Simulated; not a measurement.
# A Si vacancy and N started on a Si site in 4H SiC, 95 atoms, charge +1

How high is the barrier for this jump? The start is relaxed, a band joins it to the far end, and PBEsol and HSE06 are the levels used.

Program: an electronic-structure code, PAW, plane waves. These are calculated values, not measurements.

## (1) Starting point

95 atoms (46 Si, 1 N, 48 C); a = 9.234 Å, b = 10.663 Å, c = 10.076 Å, α = 90.00°, β = 90.00°, γ = 90.00°. All atoms were shaken off their sites by about 0.02 Å along each axis. Defect site 1: (0.333, 0.500, 0.500). Defect site 2: (0.167, 0.250, 0.500).

Plan of the steps: (2) PBEsol relaxation at the single k point (¼, ¼, ¼), on 1 × NVIDIA H100 80GB HBM3 with 4 threads of AMD EPYC 7R13; (3) HSE06 single point at the single k point (¼, ¼, ¼), on 1 × NVIDIA H100 80GB HBM3 with 4 threads of AMD EPYC 7R13; (4) PBEsol band at the single k point (¼, ¼, ¼), on 1 × NVIDIA H100 80GB HBM3 with 4 threads of AMD EPYC 7R13; (5) HSE06 single point at the single k point (¼, ¼, ¼), on 1 × NVIDIA H100 80GB HBM3 with 4 threads of AMD EPYC 7R13.

## (2) PBEsol relaxation in the fixed cell

The input, in.yaml:

```yaml
crystal:
  lattice:
    - [9.234204, 0.000000, 0.000000]
    - [0.000000, 10.662740, 0.000000]
    - [0.000000, 0.000000, 10.075947]
  atoms:
    - { symbol: Si, position: [0.000875, 0.000681, 0.499850] }
    - { symbol: Si, position: [0.333252, 0.999127, 0.500296] }
    - { symbol: Si, position: [0.999535, 0.502093, 0.497834] }
    - { symbol: Si, position: [0.666276, 0.000745, 0.499204] }
    - { symbol: Si, position: [0.497419, 0.251466, 0.499325] }
    - { symbol: Si, position: [0.166966, 0.754541, 0.497076] }
    - { symbol: Si, position: [0.831832, 0.252107, 0.503079] }
    - { symbol: Si, position: [0.664366, 0.500026, 0.500607] }
    - { symbol: Si, position: [0.500614, 0.754853, 0.497776] }
    - { symbol: Si, position: [0.831202, 0.751112, 0.497534] }
    - { symbol: Si, position: [0.005036, 0.166409, 0.249485] }
    - { symbol: Si, position: [0.330591, 0.169139, 0.249143] }
    - { symbol: Si, position: [0.165091, 0.415747, 0.245817] }
    - { symbol: Si, position: [0.004173, 0.666323, 0.246537] }
    - { symbol: Si, position: [0.669449, 0.166590, 0.248393] }
    - { symbol: Si, position: [0.500941, 0.415388, 0.250338] }
    - { symbol: Si, position: [0.330641, 0.665227, 0.249307] }
    - { symbol: Si, position: [0.168125, 0.914993, 0.250880] }
    - { symbol: Si, position: [0.831910, 0.421800, 0.249612] }
    - { symbol: Si, position: [0.660368, 0.666273, 0.249626] }
    - { symbol: Si, position: [0.500619, 0.918370, 0.250715] }
    - { symbol: Si, position: [0.834876, 0.918861, 0.248886] }
    - { symbol: Si, position: [0.163267, 0.083399, 0.749446] }
    - { symbol: Si, position: [0.998952, 0.331312, 0.750582] }
    - { symbol: Si, position: [0.496949, 0.079933, 0.750548] }
    - { symbol: Si, position: [0.331727, 0.332612, 0.748308] }
    - { symbol: Si, position: [0.167025, 0.582285, 0.748948] }
    - { symbol: Si, position: [0.998821, 0.833948, 0.747192] }
    - { symbol: Si, position: [0.831585, 0.082152, 0.749736] }
    - { symbol: Si, position: [0.667164, 0.332566, 0.753152] }
    - { symbol: Si, position: [0.501392, 0.583059, 0.749465] }
    - { symbol: Si, position: [0.335620, 0.833691, 0.748327] }
    - { symbol: Si, position: [0.838765, 0.581945, 0.749803] }
    - { symbol: Si, position: [0.667596, 0.835937, 0.749252] }
    - { symbol: Si, position: [0.000618, 0.000540, 0.003101] }
    - { symbol: Si, position: [0.335087, 0.998196, 0.999387] }
    - { symbol: Si, position: [0.165217, 0.248893, 0.998875] }
    - { symbol: Si, position: [0.001813, 0.501439, 0.999465] }
    - { symbol: Si, position: [0.668087, 0.001340, 0.001897] }
    - { symbol: Si, position: [0.501154, 0.249097, 0.999905] }
    - { symbol: Si, position: [0.329927, 0.499982, 0.997248] }
    - { symbol: Si, position: [0.169797, 0.750258, 0.003670] }
    - { symbol: Si, position: [0.835875, 0.248932, 0.000587] }
    - { symbol: Si, position: [0.667969, 0.499102, 0.001055] }
    - { symbol: Si, position: [0.500466, 0.750368, 0.998247] }
    - { symbol: Si, position: [0.831047, 0.748648, 0.995879] }
    - { symbol: N, position: [0.164312, 0.248760, 0.500811] }
    - { symbol: C, position: [0.996563, 0.996173, 0.184664] }
    - { symbol: C, position: [0.335535, 0.997630, 0.188811] }
    - { symbol: C, position: [0.171603, 0.252451, 0.188624] }
    - { symbol: C, position: [0.999488, 0.499422, 0.186006] }
    - { symbol: C, position: [0.669793, 0.998438, 0.191122] }
    - { symbol: C, position: [0.500958, 0.248065, 0.189213] }
    - { symbol: C, position: [0.338433, 0.500917, 0.186306] }
    - { symbol: C, position: [0.166108, 0.748806, 0.184728] }
    - { symbol: C, position: [0.836411, 0.251663, 0.191466] }
    - { symbol: C, position: [0.663572, 0.505796, 0.187023] }
    - { symbol: C, position: [0.498662, 0.748451, 0.187286] }
    - { symbol: C, position: [0.831338, 0.746584, 0.182555] }
    - { symbol: C, position: [0.001148, 0.001427, 0.686988] }
    - { symbol: C, position: [0.334417, 0.999209, 0.687220] }
    - { symbol: C, position: [0.165722, 0.249134, 0.690044] }
    - { symbol: C, position: [0.001411, 0.501824, 0.687095] }
    - { symbol: C, position: [0.670566, 0.999748, 0.688052] }
    - { symbol: C, position: [0.501751, 0.246820, 0.688189] }
    - { symbol: C, position: [0.331836, 0.503568, 0.685794] }
    - { symbol: C, position: [0.165439, 0.752023, 0.686508] }
    - { symbol: C, position: [0.834799, 0.251610, 0.682486] }
    - { symbol: C, position: [0.666285, 0.499270, 0.684422] }
    - { symbol: C, position: [0.504105, 0.749144, 0.687565] }
    - { symbol: C, position: [0.837063, 0.751599, 0.686915] }
    - { symbol: C, position: [0.998041, 0.166274, 0.436693] }
    - { symbol: C, position: [0.334613, 0.163741, 0.439443] }
    - { symbol: C, position: [0.168328, 0.416856, 0.436497] }
    - { symbol: C, position: [0.998284, 0.666695, 0.435560] }
    - { symbol: C, position: [0.665599, 0.165625, 0.438897] }
    - { symbol: C, position: [0.494632, 0.416583, 0.439175] }
    - { symbol: C, position: [0.334885, 0.665637, 0.435693] }
    - { symbol: C, position: [0.167318, 0.918727, 0.439990] }
    - { symbol: C, position: [0.833208, 0.416192, 0.439559] }
    - { symbol: C, position: [0.669061, 0.667883, 0.437154] }
    - { symbol: C, position: [0.500090, 0.915435, 0.438596] }
    - { symbol: C, position: [0.834967, 0.917109, 0.436728] }
    - { symbol: C, position: [0.163716, 0.083634, 0.938071] }
    - { symbol: C, position: [0.999636, 0.331412, 0.939123] }
    - { symbol: C, position: [0.501965, 0.084329, 0.935650] }
    - { symbol: C, position: [0.330481, 0.330995, 0.934988] }
    - { symbol: C, position: [0.165456, 0.586698, 0.938469] }
    - { symbol: C, position: [0.001393, 0.835049, 0.937678] }
    - { symbol: C, position: [0.836519, 0.083439, 0.937457] }
    - { symbol: C, position: [0.667101, 0.328460, 0.938049] }
    - { symbol: C, position: [0.502007, 0.580705, 0.935367] }
    - { symbol: C, position: [0.331397, 0.833094, 0.938430] }
    - { symbol: C, position: [0.833780, 0.585074, 0.937077] }
    - { symbol: C, position: [0.668782, 0.832675, 0.938296] }
  symmetry: { detect: false }
kpoints:
  mp_grid: { grid: [1, 1, 1], shift: [0.25, 0.25, 0.25] }
hamiltonian:
  xc: pbesol
total_charge: 1
scf:
  occupations: { method: fermi_dirac, width: 0.01 }
relax:
  f_tol: 0.03
  max_steps: 80
  escape_saddle: false
  adjacent_minimum: "off"
output:
  forces: true
  eigenvalues: true
  populations: true
  charged_corrections: { epsilon: 9.7 }
```

On the command line:

```sh
> dft run in.yaml --threads 4 --pin off --max-ram 42750MiB --runs-dir r --events-out ev --progress --plain --backend cuda --devices 0, --max-vram 37GiB
```

What it wrote:

```text
Pseudopotentials: kind: paw
Functional definition: PBEsol
  exchange = pbesol_x
  correlation = pbesol_c
Crystal: 95 atoms, lattice volume = 992.097 Å³
Basis set: ecut = 420 eV, 19405 PW (Γ), exchange–correlation on 128×144×144 points (8 copies of the dense FFT grid, shifted against one another)
Bands: 285, of which v1, the nominal top of the filled ones, is band 190 counted from 1 (189 counted from 0)
Symmetry: 1 space group operations
k-points: 1
Non-local potential: Si, projectors of the file, l = 0: 2, l = 1: 2, l = 2: 2
Non-local potential: N, projectors of the file, l = 0: 2, l = 1: 2, l = 2: 1
Non-local potential: C, projectors of the file, l = 0: 2, l = 1: 2, l = 2: 1
PAW form: soft (Blöchl's): semilocal exchange-correlation on the pseudo side does not see the compensation charge
PAW frozen core: Si, regenerated for the run's functional, and the local potential with it (the file was generated under x = pbe(κ = 0.804, μ = 0.2195149727645171), c = pbe(β = 0.06672455060314922))
PAW frozen core: N, regenerated for the run's functional, and the local potential with it (the file was generated under x = pbe(κ = 0.804, μ = 0.2195149727645171), c = pbe(β = 0.06672455060314922))
PAW frozen core: C, regenerated for the run's functional, and the local potential with it (the file was generated under x = pbe(κ = 0.804, μ = 0.2195149727645171), c = pbe(β = 0.06672455060314922))
PAW one-centre angular grid: Si, 110 points (default); XC on 64 Gauss nodes
PAW one-centre angular grid: N, 110 points (default); XC on 64 Gauss nodes
PAW one-centre angular grid: C, 110 points (default); XC on 64 Gauss nodes
Initial density: superposition of atomic densities (neutral atoms scaled as one to the charged cell's electrons: chi_scale 0, normalization atom), corrected by the library's trained network
Initial wavefunctions: pseudopotential atomic-orbital guess
Functional: x = pbesol(κ = 0.804, μ = 0.12345679012345678), c = pbesol(β = 0.046)
SCF iter   1: F=—  HF=-40827.405538 eV  |F-HF|=—  |Δ(HF+E_count)|=         —  Δρ=1.27e-2  dr2=4.64e0  ethr=1.77e-3  ⟨swp⟩=6.0  Hψ=1303  notcnv=0  defer=41
preconditioner: auto → Resta (q_TF=auto, 2.325 Å⁻¹)  ε∞=4.9  [insulator: Δε(μ)=0.184 eV  Ē_g=11.612 eV  σ=0.010 eV  W_gap=1.00  n_scr=218 (ndim 8)  ℏωp=23.0 eV  f_vac=0.000  D(μ)=0.04/eV (n_scr^D=0)  ε∞_Penn≈4.9]
SCF iter   2: F=—  HF=-40826.772468 eV  |F-HF|=—  |Δ(HF+E_count)|=   6.33e-1  Δρ=8.25e-3  dr2=1.68e0  ethr=1.22e-3  ⟨swp⟩=2.0  Hψ=331  notcnv=0  defer=63
SCF iter   3: F=—  HF=-40826.642980 eV  |F-HF|=—  |Δ(HF+E_count)|=   1.29e-1  Δρ=7.56e-3  dr2=1.16e0  ethr=4.41e-4  ⟨swp⟩=2.0  Hψ=205  notcnv=0  defer=88
SCF iter   4: F=—  HF=-40826.583370 eV  |F-HF|=—  |Δ(HF+E_count)|=   5.96e-2  Δρ=1.78e-3  dr2=3.60e-2  ethr=3.04e-4  ⟨swp⟩=1.0  Hψ=328  notcnv=0  defer=88
SCF iter   5: F=—  HF=-40826.575222 eV  |F-HF|=—  |Δ(HF+E_count)|=   8.15e-3  Δρ=8.88e-4  dr2=1.43e-2  ethr=9.47e-6  ⟨swp⟩=3.0  Hψ=352  notcnv=0  defer=88
SCF iter   6: F=—  HF=-40826.576739 eV  |F-HF|=—  |Δ(HF+E_count)|=   1.52e-3  Δρ=3.17e-4  dr2=2.02e-3  ethr=3.77e-6  ⟨swp⟩=2.0  Hψ=204  notcnv=0  defer=88
SCF iter   7: F=—  HF=-40826.576638 eV  |F-HF|=—  |Δ(HF+E_count)|=   1.01e-4  Δρ=1.50e-4  dr2=5.41e-4  ethr=5.31e-7  ⟨swp⟩=1.0  Hψ=285  notcnv=0  defer=88
SCF iter   8: F=—  HF=-40826.576618 eV  |F-HF|=—  |Δ(HF+E_count)|=   2.02e-5  Δρ=4.74e-5  dr2=5.44e-5  ethr=1.42e-7  ⟨swp⟩=1.0  Hψ=197  notcnv=0  defer=88
SCF iter   9: F=-40826.576598 eV  HF=-40826.576615 eV  |F-HF|=1.74e-5  |Δ(HF+E_count)|=   2.64e-6  Δρ=2.74e-5  dr2=1.94e-5  ethr=5.92e-9  ⟨swp⟩=15.0  Hψ=1693  notcnv=0
SCF 1 converged in 9 iterations: F = -40826.576598 eV  dr2 = 1.94e-5
relax step   1: F+E_penalty+E_count = -40826.57659751 eV  Δ(F+E_penalty+E_count) = +0.000e0 eV  max|allowed force component| = 2.688e0 eV/Å  Δτ_max = 0.0000 Å  (9 SCF iters, dr2 threshold 2.25e-5 eV, accepted)
Initial density: handed on by an earlier stage of this run
Initial wavefunctions: those handed on with the density
iter 1 solved again at ethr=4.11e-4 eV; its pass at ethr=3.10e-3 eV (dr2=1.56e0 eV) is discarded
SCF iter   1: F=—  HF=-40829.294996 eV  |F-HF|=—  |Δ(HF+E_count)|=         —  Δρ=1.25e-2  dr2=1.60e0  ethr=4.11e-4  ⟨swp⟩=1.0  Hψ=916  notcnv=0  defer=85
preconditioner: auto → Resta (q_TF=auto, 2.325 Å⁻¹)  ε∞=4.9  [insulator: Δε(μ)=0.219 eV  Ē_g=11.707 eV  σ=0.010 eV  W_gap=1.00  n_scr=218 (ndim 8)  ℏωp=23.0 eV  f_vac=0.000  D(μ)=0.01/eV (n_scr^D=0)  ε∞_Penn≈4.9]
SCF iter   2: F=—  HF=-40829.072960 eV  |F-HF|=—  |Δ(HF+E_count)|=   2.22e-1  Δρ=5.35e-3  dr2=2.18e-1  ethr=4.11e-4  ⟨swp⟩=2.0  Hψ=211  notcnv=0  defer=85
SCF iter   3: F=—  HF=-40829.023689 eV  |F-HF|=—  |Δ(HF+E_count)|=   4.93e-2  Δρ=2.40e-3  dr2=7.33e-2  ethr=5.72e-5  ⟨swp⟩=3.0  Hψ=355  notcnv=0  defer=85
SCF iter   4: F=—  HF=-40829.021074 eV  |F-HF|=—  |Δ(HF+E_count)|=   2.62e-3  Δρ=7.64e-4  dr2=9.34e-3  ethr=1.93e-5  ⟨swp⟩=2.0  Hψ=296  notcnv=0  defer=85
SCF iter   5: F=—  HF=-40829.020475 eV  |F-HF|=—  |Δ(HF+E_count)|=   5.98e-4  Δρ=2.61e-4  dr2=1.10e-3  ethr=2.46e-6  ⟨swp⟩=2.0  Hψ=201  notcnv=0  defer=85
SCF iter   6: F=—  HF=-40829.020376 eV  |F-HF|=—  |Δ(HF+E_count)|=   9.89e-5  Δρ=8.09e-5  dr2=1.31e-4  ethr=2.89e-7  ⟨swp⟩=2.0  Hψ=212  notcnv=0  defer=85
SCF iter   7: F=-40829.020357 eV  HF=-40829.020366 eV  |F-HF|=9.24e-6  |Δ(HF+E_count)|=   1.00e-5  Δρ=2.32e-5  dr2=1.13e-5  ethr=2.63e-8  ⟨swp⟩=12.0  Hψ=1539  notcnv=0
SCF 2 converged in 7 iterations: F = -40829.020357 eV  dr2 = 1.13e-5
relax step   2: F+E_penalty+E_count = -40829.02035720 eV  Δ(F+E_penalty+E_count) = -2.444e0 eV  max|allowed force component| = 2.113e0 eV/Å  Δτ_max = 0.1994 Å  (7 SCF iters, dr2 threshold 1.00e-4 eV, accepted)
[... from here the SCF cycle lines were not kept, up to the last twenty ...]
preconditioner: auto → Resta (q_TF=auto, 2.325 Å⁻¹)  ε∞=4.8  [insulator: Δε(μ)=0.178 eV  Ē_g=11.725 eV  σ=0.010 eV  W_gap=1.00  n_scr=218 (ndim 8)  ℏωp=23.0 eV  f_vac=0.000  D(μ)=0.05/eV (n_scr^D=0)  ε∞_Penn≈4.8]
relax step   3: F+E_penalty+E_count = -40830.34400829 eV  Δ(F+E_penalty+E_count) = -1.324e0 eV  max|allowed force component| = 4.904e-1 eV/Å  Δτ_max = 0.1953 Å  (7 SCF iters, dr2 threshold 1.00e-4 eV, accepted)
[... 3 lines left out ...]
relax step   4: F+E_penalty+E_count = -40830.44603662 eV  Δ(F+E_penalty+E_count) = -1.020e-1 eV  max|allowed force component| = 5.769e-1 eV/Å  Δτ_max = 0.0873 Å  (6 SCF iters, dr2 threshold 1.50e-5 eV, accepted)
[... 8 lines left out ...]
relax step   5: F+E_penalty+E_count = -40830.46037512 eV  Δ(F+E_penalty+E_count) = -1.434e-2 eV  max|allowed force component| = 4.629e-2 eV/Å  Δτ_max = 0.0317 Å  (6 SCF iters, dr2 threshold 2.08e-5 eV, accepted)
SCF iter   1: F=—  HF=-40830.460233 eV  |F-HF|=—  |Δ(HF+E_count)|=         —  Δρ=5.19e-4  dr2=5.00e-3  ethr=5.93e-6  ⟨swp⟩=2.0  Hψ=535  notcnv=0  defer=86
preconditioner: auto → Resta (q_TF=auto, 2.325 Å⁻¹)  ε∞=4.8  [insulator: Δε(μ)=0.167 eV  Ē_g=11.731 eV  σ=0.010 eV  W_gap=1.00  n_scr=218 (ndim 8)  ℏωp=23.0 eV  f_vac=0.000  D(μ)=0.10/eV (n_scr^D=0)  ε∞_Penn≈4.8]
SCF iter   2: F=—  HF=-40830.459880 eV  |F-HF|=—  |Δ(HF+E_count)|=   3.53e-4  Δρ=1.79e-4  dr2=2.78e-4  ethr=1.32e-6  ⟨swp⟩=1.0  Hψ=328  notcnv=0  defer=86
SCF iter   3: F=—  HF=-40830.459830 eV  |F-HF|=—  |Δ(HF+E_count)|=   5.00e-5  Δρ=8.91e-5  dr2=1.17e-4  ethr=7.31e-8  ⟨swp⟩=3.0  Hψ=351  notcnv=0  defer=86
SCF iter   4: F=—  HF=-40830.459810 eV  |F-HF|=—  |Δ(HF+E_count)|=   1.96e-5  Δρ=3.00e-5  dr2=1.37e-5  ethr=3.09e-8  ⟨swp⟩=2.0  Hψ=200  notcnv=0  defer=86
SCF iter   5: F=—  HF=-40830.461214 eV  |F-HF|=—  |Δ(HF+E_count)|=   1.40e-3  Δρ=1.32e-5  dr2=3.52e-6  ethr=3.62e-9  ⟨swp⟩=3.0  Hψ=388  notcnv=0  defer=86
SCF iter   6: F=—  HF=-40830.461214 eV  |F-HF|=—  |Δ(HF+E_count)|=   2.82e-7  Δρ=2.77e-6  dr2=1.60e-7  ethr=9.25e-10  ⟨swp⟩=2.0  Hψ=200  notcnv=0  defer=86
SCF iter   7: F=-40830.461214 eV  HF=-40830.461214 eV  |F-HF|=1.56e-8  |Δ(HF+E_count)|=   1.73e-8  Δρ=9.48e-7  dr2=1.86e-8  ethr=2.63e-11  ⟨swp⟩=9.0  Hψ=1227  notcnv=0
SCF 6 converged in 7 iterations: F = -40830.461214 eV  dr2 = 1.86e-8
relax step   6: F+E_penalty+E_count = -40830.46121417 eV  Δ(F+E_penalty+E_count) = -8.390e-4 eV  max|allowed force component| = 2.000e-2 eV/Å  Δτ_max = 0.0029 Å  (7 SCF iters, accepted)
SCF converged after 7 iterations
Free energy (F): -40830.461214 eV
Harris-Foulkes:  -40830.461214 eV  (|F-HF|=1.56e-8)
Internal energy: -40830.461115 eV  (E = F + TS)
E sigma→0 (E₀):  -40830.461165 eV
Entropy (-TS):   -0.000099 eV (-0.001 meV/atom)
Fermi energy:    9.606386 eV
--- Per-component energies (eV) ---
  E_band       = 1200.593087
  E_kinetic    = 6473.645429
  E_local      = -5479.957223  (includes V_loc(G=0)·N_el)
  E_nonlocal   = 2485.613404
  E_hartree    = 1678.708135
  E_xc         = -4942.000512
  E_vxc        = -5182.280466  (∫ρ·V_xc dr)
  E_paw        = -27647.078141  (= ΣΔE_a)
  E_vpaw       = -453.844709  (= ΣTr[D̂ρ^β])
  E_aug_tail   = 0.000700  (compensation charges beyond the density's cutoff)
  E_ewald      = -13401.885622
  E_core_change = 2.492713  (= ΣΔE_core)
  E_smearing   = -0.000099  (= −TS)
  E_closure    = -0.000000  (closes the sum)
  E_deformation_potential = 17.696198  (in the stress; not in F)
  Σ components = -40830.461214   (vs F -40830.461214, Δ=0.00e0)
--- Forces (eV/Å), atoms counted from 1 ---
  atom   1  Si     0.00286325    -0.00349656     0.00296227
  atom   2  Si    -0.00417053    -0.00239282     0.00195742
  atom   3  Si     0.00824931    -0.00291774     0.00184695
[... 1 atom left out ...]
  atom   5  Si    -0.00109960    -0.00158932     0.00412753
[... 20 atoms left out ...]
  atom  26  Si    -0.00328705    -0.00311651    -0.00073880
[... 20 atoms left out ...]
  atom  47  N     -0.00960723    -0.01922495    -0.00381364
[... 6 atoms left out ...]
  atom  54  C      0.00562003     0.00622772     0.00375140
[... 7 atoms left out ...]
  atom  62  C     -0.00101381     0.00499330     0.01150416
[... 3 atoms left out ...]
  atom  66  C      0.00222994     0.00531018    -0.00756976
[... 5 atoms left out ...]
  atom  72  C      0.01999587     0.00643194     0.00416034
  atom  73  C      0.00521936     0.00397047    -0.00830339
  atom  74  C     -0.00725446     0.00575670    -0.00411091
[... 2 atoms left out ...]
  atom  77  C      0.00752432     0.00270258    -0.00125870
[... 2 atoms left out ...]
  atom  80  C     -0.00558809    -0.00643864    -0.00810398
[... 15 atoms left out ...]
  max |Σ_I F_I| component: 7.23e-5 eV/Å
--- Charged-cell corrections in eV (Makov–Payne, q = +1.000 e, ε = 9.700) ---
  F (periodic)     = -40830.461214  (uncorrected; the corrections below are reported, never added to it)
  E_corr1          = +0.210028  (monopole, q²α_M/2εL)
  F Makov-Payne    = -40830.251187  (F + E_corr1; no measured alignment; for a localised charge, not one spread in a band: unchecked)
--- Band table (eV) ---
  k-point 0: bands = [... 178 lower levels ..., "8.1488", "8.2118", "8.2845", "8.3471", "8.3751", "8.4594", "8.5284", "8.5887", "8.6171", "8.7796", "8.9448", "9.5242", "9.6886", "9.8759", "11.2191", "11.8345", "12.0515", "12.1213", "12.1576", "12.3076", "12.4220", "12.5985", "12.7422", "12.8075", ... 83 higher levels ...]
--- Relaxed structure (6 steps of the walk, 6 accepted, 0 SCFs on fresh bases) ---
  F+E_penalty+E_count = -40830.46121417 eV   max|allowed force component| = 2.000e-2 eV/Å
  atoms:
    - { symbol: Si, position: [0.003024679038854757, -0.00030933550030954346, 0.5014311391787684] }
    - { symbol: Si, position: [0.3283420664057976, 1.0019577536585584, 0.5008372475324798] }
    - { symbol: Si, position: [1.0046070726638348, 0.49431941216384273, 0.5047578632248001] }
[... 1 atom left out ...]
    - { symbol: Si, position: [0.49417916795248024, 0.2540788286486304, 0.5012724171035108] }
[... 20 atoms left out ...]
    - { symbol: Si, position: [0.33196014808793073, 0.3348323848865914, 0.7379267520167916] }
[... 20 atoms left out ...]
    - { symbol: N, position: [0.16221156058678926, 0.24925272133002307, 0.4984414434185342] }
[... 14 atoms left out ...]
    - { symbol: C, position: [0.16451846268411735, 0.24980804088812783, 0.6625927408720692] }
[... 3 atoms left out ...]
    - { symbol: C, position: [0.3327484335838968, 0.5043040892022942, 0.6990479842438253] }
[... 6 atoms left out ...]
    - { symbol: C, position: [0.31097578973700235, 0.1768688953744692, 0.44333758739846457] }
    - { symbol: C, position: [0.14767719018538486, 0.3796457791161542, 0.44237487154031774] }
[... 2 atoms left out ...]
    - { symbol: C, position: [0.5195465509587697, 0.41132440677169674, 0.4316977503881894] }
[... 18 atoms left out; the next input holds them all, rounded ...]
--- Löwdin populations: 95 sites ---
  site symbol       q [e]
     0     Si      2.9629
     1     Si      2.9695
     2     Si      2.9587
[... 1 atom left out ...]
     4     Si      2.9675
[... 20 atoms left out ...]
    25     Si      2.9787
[... 20 atoms left out ...]
    46      N      4.8743
[... 14 atoms left out ...]
    61      C      4.5872
[... 3 atoms left out ...]
    65      C      4.7566
[... 6 atoms left out ...]
    72      C      4.5866
    73      C      4.4383
[... 2 atoms left out ...]
    76      C      4.7710
[... 18 atoms left out ...]
  spilling = 0.009694 (of n_electrons = 380.000000)
```

Run time: 7.2 s. Hardware: 1 × NVIDIA H100 80GB HBM3 with 4 threads of AMD EPYC 7R13, shared host; peak host memory 1.5 GiB.

The walk:

```csv
accepted step,energy change (eV),largest force component (eV/Å),SCF cycles
1,0.000,2.688,9
2,-2.444,2.113,7
3,-3.767,0.490,7
4,-3.869,0.577,6
5,-3.884,0.046,6
6,-3.885,0.020,7
```

Largest shifts, less the median shift:

```csv
atom,shift (Å),dx,dy,dz
C74,0.448,-0.188,-0.403,0.057
C62,0.279,-0.008,0.001,-0.278
C73,0.256,-0.215,0.134,0.037
C77,0.253,0.233,-0.062,-0.077
C72,0.163,0.144,0.050,0.060
C78,0.161,0.025,0.159,-0.002
C66,0.132,0.011,0.002,0.132
Si3,0.123,0.050,-0.089,0.068
```

Distances from the placed atom N47:

```csv
atom,before (Å),after (Å),own shift (Å)
C74,1.906,1.507,0.444
C62,1.907,1.654,0.277
C73,1.918,1.671,0.262
C72,1.884,1.701,0.163
Si3,3.100,2.992,0.118
Si13,3.126,2.996,0.111
Si26,3.067,3.019,0.107
Si24,3.072,3.036,0.069
```

Spacing of the frontier levels at the single k point (¼, ¼, ¼): 0.16 eV (9.524 to 9.689 eV).

(Part 1 of 4 ends here.)
